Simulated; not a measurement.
**CH7B2OP: rigid torsion scan, by script**

Wanted for CH7B2OP: a rigid torsion scan.

All numbers are computed with an electronic-structure code, driven from Python. Level of theory: r2SCAN0/cc-pVDZ.

### 1 Starting point

Bond lengths: B1–O2 1.464 Å, O2–B3 1.465 Å, B3–C4 1.591 Å, B3–P5 1.935 Å, B1–H6 1.182 Å, B1–H7 1.182 Å, C4–H8 1.110 Å, C4–H9 1.109 Å, C4–H10 1.109 Å, P5–H11 1.453 Å, P5–H12 1.453 Å. Angles (14 of 16 angles, heavy atoms first): B1–O2–B3 105.9°, O2–B3–C4 120.1°, O2–B3–P5 119.8°, C4–B3–P5 119.8°, O2–B1–H6 120.1°, O2–B1–H7 120.1°, B3–C4–H8 109.9°, B3–C4–H9 109.5°, B3–C4–H10 109.4°, B3–P5–H11 94.6°, B3–P5–H12 93.7°, H6–B1–H7 119.7°, H8–C4–H9 109.3°, H8–C4–H10 109.2°.

The script holds or builds the structure itself.

### 2 The script

File torsion_ch7b2op.py:

```python
"""Rigid torsion scan of CH7B2OP."""

from dataclasses import dataclass

import dft as az
from ase import Atoms


@dataclass(frozen=True)
class RunConfig:
    basis_set: str = "cc-pVDZ"
    functional: str = "r2scan0"
    force_tol: float = 0.02


opts = RunConfig()

atoms = Atoms(["B", "O", "B", "C", "P", "H", "H", "H", "H", "H", "H", "H"], positions=[
    (-1.9986, 0.5073, 0.2777),
    (-0.963, 0.1418, 1.2461),
    (0.2134, -0.2283, 0.4549),
    (1.323, 0.8608, 0.1176),
    (0.5053, -2.0795, -0.0256),
    (-2.7572, -0.3096, -0.1157),
    (-2.1155, 1.6313, -0.0693),
    (1.0153, 1.8495, 0.5165),
    (2.2868, 0.5632, 0.5795),
    (1.4474, 0.9329, -0.9825),
    (1.5791, -1.7903, -0.9606),
    (-0.5359, -2.0791, -1.0386),
])

# start the scan from a relaxed geometry
first = (
    az.Crystal.molecule_from_ase(atoms).calculation()
    .basis(gaussian=opts.basis_set)
    .functional(opts.functional)
    .scf(lower_state_search="light")
    .relax(force_tolerance=opts.force_tol, max_steps=80)
)
atoms.positions = first.run(threads=1, backend="cpu").report["positions_ang"]

start = atoms.get_dihedral(1, 2, 4, 10)
energies = {}
for turn in range(0, 360, 40):
    turned = atoms.copy()
    turned.set_dihedral(1, 2, 4, 10, start + turn, indices=[4, 10, 11])
    calculation = (
        az.Crystal.molecule_from_ase(turned).calculation()
        .basis(gaussian=opts.basis_set)
        .functional(opts.functional)
        .scf(lower_state_search="light")
    )
    energies[round((start + turn) % 360)] = calculation.run(threads=1, backend="cpu").report["free_energy_ev"]
floor = min(energies.values())
print("dihedral O1-B2-P4-H10 (deg)   E - E(min) (eV)")
for angle, e in sorted(energies.items()):
    print(f"{angle:8d} {(e - floor):14.3f}  " + "#" * int(30 * (e - floor) / max(max(energies.values()) - floor, 1e-9)))
```

### 3 The run

On the command line:

```
$ python torsion_ch7b2op.py
```

What it wrote:

```text
dihedral O1-B2-P4-H10 (deg)   E - E(min) (eV)
      23          0.222  #######################
      63          0.279  ##############################
     103          0.117  ############
     143          0.000
     183          0.120  ############
     223          0.269  ############################
     263          0.214  #######################
     303          0.074  #######
     343          0.063  ######
```

Run time: 5.8 min. Hardware: 1 thread of Arm Neoverse V1, shared host; peak memory 0.33 GiB.

### 4 Path of the relaxation of run 0

Step by step:

```
step  energy from step 1 (eV)  largest force component (eV/Å)
   1                   0.0000                          3.8002
   2                  -0.3177                          1.9894
   3                  -0.4927                          0.9924
   4                  -0.6035                          0.7819
   5                  -0.6607                          0.5347
   6                  -0.7399                          0.3203
   7                  -0.8097                          0.4531
   8                  -0.8951                          0.4289
   9                  -0.9636                          0.4638
  10                  -1.0344                          0.3557
  11                  -1.0776                          0.1466
  12                  -1.0949                          0.0792
  13                  -1.0961                          0.1073
  14                  -1.0986                          0.0540
  15                  -1.0998                          0.0868
  16                  -1.0832                          0.3978
  17                  -1.1024                          0.0681
  18                  -1.1041                          0.0783
  19                  -1.1040                          0.1847
  20                  -1.1016                          0.2117
  21                  -1.1052                          0.0192
  22                  -1.1058                          0.0813
  23                  -1.1048                          0.1637
  24                  -1.1065                          0.0332
  25                  -1.1070                          0.0424
  26                  -1.1074                          0.0571
  27                  -1.1075                          0.0518
  28                  -1.1076                          0.0332
  29                  -1.1077                          0.0453
  30                  -1.1076                          0.0538
  31                  -1.1079                          0.0162
```

Step 1 is the start. Steps 16, 19, 20, 23, 30 were tried and not accepted.

Before: Bond lengths: B1–O2 1.464 Å, O2–B3 1.465 Å, B3–C4 1.591 Å, B3–P5 1.935 Å, B1–H6 1.182 Å, B1–H7 1.182 Å, C4–H8 1.110 Å, C4–H9 1.109 Å, C4–H10 1.109 Å, P5–H11 1.453 Å, P5–H12 1.453 Å. Angles (14 of 16 angles, heavy atoms first): B1–O2–B3 105.9°, O2–B3–C4 120.1°, O2–B3–P5 119.8°, C4–B3–P5 119.8°, O2–B1–H6 120.1°, O2–B1–H7 120.1°, B3–C4–H8 109.9°, B3–C4–H9 109.5°, B3–C4–H10 109.4°, B3–P5–H11 94.6°, B3–P5–H12 93.7°, H6–B1–H7 119.7°, H8–C4–H9 109.3°, H8–C4–H10 109.2°.

After: Bond lengths: B1–O2 1.340 Å, O2–B3 1.359 Å, B3–C4 1.564 Å, B3–P5 1.931 Å, B1–H6 1.203 Å, B1–H7 1.206 Å, C4–H8 1.098 Å, C4–H9 1.096 Å, C4–H10 1.103 Å, P5–H11 1.423 Å, P5–H12 1.424 Å. Angles (14 of 16 angles, heavy atoms first): B1–O2–B3 152.4°, O2–B3–C4 119.4°, O2–B3–P5 117.6°, C4–B3–P5 122.7°, O2–B1–H6 117.8°, O2–B1–H7 119.3°, B3–C4–H8 111.8°, B3–C4–H9 113.9°, B3–C4–H10 107.7°, B3–P5–H11 96.8°, B3–P5–H12 97.9°, H6–B1–H7 122.8°, H8–C4–H9 109.4°, H8–C4–H10 106.7°.

Run 0 is this relaxation; the runs after it count from 1.

### 5 The runs side by side

From the records of these 9 runs:

```csv
run,turn (°),energy from run 1 (eV),SCF cycles,CPU time (s)
1,0,0.0000,16,6.7
2,40,0.1198,16,6.6
3,80,0.2695,16,6.7
4,120,0.2144,16,6.6
5,160,0.0744,16,6.6
6,200,0.0633,16,6.6
7,240,0.2218,16,6.6
8,280,0.2794,16,6.6
9,320,0.1166,16,6.6
```

### 6 What came out

| quantity | value |
| --- | --- |
| runs compared | 9 |
| range of energy | 0.279 eV |
| lowest point, turn (°) | 0 |

What this shows: The lowest point is at 143° and the highest at 63°, 0.279 eV (26.9 kJ/mol) above it, with the rest of the molecule held. Run 0: The relaxation took 25 moves; the largest shift is 1.487 Å, of atom 6 (H). So large a move can change the bonding: the results belong to the relaxed structure. The scan is rigid and the energies are electronic, in a modest basis. With rigid groups the curve can differ much from the relaxed path, the start wasn't checked as a minimum of this torsion, and equivalent turns needn't return to the same energy.
